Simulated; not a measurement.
# AlH6O3P: energies of removing a hydrogen in Python

Wanted for AlH6O3P: energies of removing a hydrogen. SMILES: [OH][Al-]([OH])([OH])[PH3+].

All numbers are computed with the Python package of the program. Level of theory: B3LYP+D3(BJ)/def2-TZVP.

### Step 1. The structure

Bond lengths: O1–Al2 1.782 Å, Al2–O3 1.803 Å, Al2–O4 1.796 Å, Al2–P5 2.301 Å, O1–H6 1.043 Å, O3–H7 1.021 Å, O4–H8 1.020 Å, P5–H9 1.427 Å, P5–H10 1.409 Å, P5–H11 1.377 Å. Angles (14 of 15 angles, heavy atoms first): O1–Al2–O3 108.0°, O1–Al2–O4 111.6°, O1–Al2–P5 110.9°, O3–Al2–O4 108.0°, O3–Al2–P5 109.6°, O4–Al2–P5 108.6°, Al2–O1–H6 106.0°, Al2–O3–H7 107.2°, Al2–O4–H8 103.1°, Al2–P5–H9 107.2°, Al2–P5–H10 108.0°, Al2–P5–H11 108.6°, H9–P5–H10 108.8°, H9–P5–H11 111.9°.

The script holds or builds the structure itself.

### Step 2. Script

alh6o3p_bde.py

```python
'''Cost of removing each kind of hydrogen from AlH6O3P, fragments frozen.'''

import dft as az


def single_point(molecule, charge=0, unpaired=0):
    calc = (
        molecule.calculation()
        .basis(gaussian='def2-TZVP')
        .functional('b3lyp', dispersion='d3bj')
    )
    if charge:
        calc = calc.charge(charge)
    if unpaired:
        calc = calc.spin('collinear', total=unpaired)
    report = calc.run(threads=1).report
    if report['published_state_doubts']:
        print('  doubts:', report['published_state_doubts'])
    return report['free_energy_ev']

def without(molecule, index):
    rest = az.Crystal.molecule()
    for i, site in enumerate(molecule.cartesian_sites):
        if i != index:
            rest = rest.atom(site.symbol, site.position_ang)
    return rest

system = (
    az.Crystal.molecule()
    .atom('O', (-1.3377, 0.6662, 1.5684))
    .atom('Al', (-0.1054, -0.2803, 0.6961))
    .atom('O', (1.3344, -0.4463, 1.769))
    .atom('O', (-0.6952, -1.9302, 0.3015))
    .atom('P', (0.5037, 0.7701, -1.258))
    .atom('H', (-2.1043, 0.8397, 0.8827))
    .atom('H', (2.0613, -0.9193, 1.2293))
    .atom('H', (-1.4606, -1.7524, -0.3484))
    .atom('H', (-0.125, 2.0512, -1.2608))
    .atom('H', (1.901, 0.9492, -1.2399))
    .atom('H', (0.0933, -0.005, -2.3193))
)

whole = single_point(system, 0)
hydrogen = single_point(az.Crystal.molecule().atom('H', (0, 0, 0)), 0, 1)
print(f'E(molecule) = {whole:.5f} eV, E(H) = {hydrogen:.5f} eV')
for index in [7, 10]:
    radical = single_point(without(system, index), 0, 1)
    print(f'H{index}: homolysis {23.060548 * (radical + hydrogen - whole):.1f} kcal/mol')
```

### Step 3. The run

On the command line:

```sh
$ python alh6o3p_bde.py
```

What it wrote:

```text
E(molecule) = -22132.74910 eV, E(H) = -13.66431 eV
H7: homolysis 115.3 kcal/mol
H10: homolysis 86.7 kcal/mol
```

Wall time 71 s (1 thread of Arm Neoverse V2, shared host); peak memory 0.9 GiB.

### Step 4. What the script built

Run 4 starts from these 10 atoms:

```xyz
10

O    -1.338    0.666    1.568
Al   -0.105   -0.280    0.696
O     1.334   -0.446    1.769
O    -0.695   -1.930    0.301
P     0.504    0.770   -1.258
H    -2.104    0.840    0.883
H     2.061   -0.919    1.229
H    -1.461   -1.752   -0.348
H    -0.125    2.051   -1.261
H     1.901    0.949   -1.240
```

### Step 5. The engine's runs

From the records of these 4 runs:

```
run   system  unpaired or total moment  energy (eV)  <S²>  SCF cycles  CPU time (s)
  1  AlH6O3P                   not set  -22132.7491  0.00          19           6.2
  2        H                         1     -13.6643  0.75           8          0.05
  3  AlH5O3P                         1  -22114.0862  0.75          53            45
  4  AlH5O3P                         1  -22115.3249  0.76          36            19
```

Totals carry meaning only in balanced differences at one level of theory.

### Step 6. Summary of results

| quantity | value |
| --- | --- |
| weakest bond to hydrogen among those tried (homolysis) | H10 (counted from 0), 86.7 kcal/mol |
| runs compared | 4 |

The fragments aren't relaxed and zero-point energy is left out, so these aren't bond dissociation enthalpies. All 4 runs converged (8 to 53 cycles). What to keep in mind:
- The geometry is a force-field or estimated start, not a minimum of this method, and the basis set is short of its limit. All parts are taken at fixed geometry, without zero-point energy.
- b3lyp holds the VWN-RPA fit, as in Gaussian; the form of ORCA and Turbomole is b3lyp5.
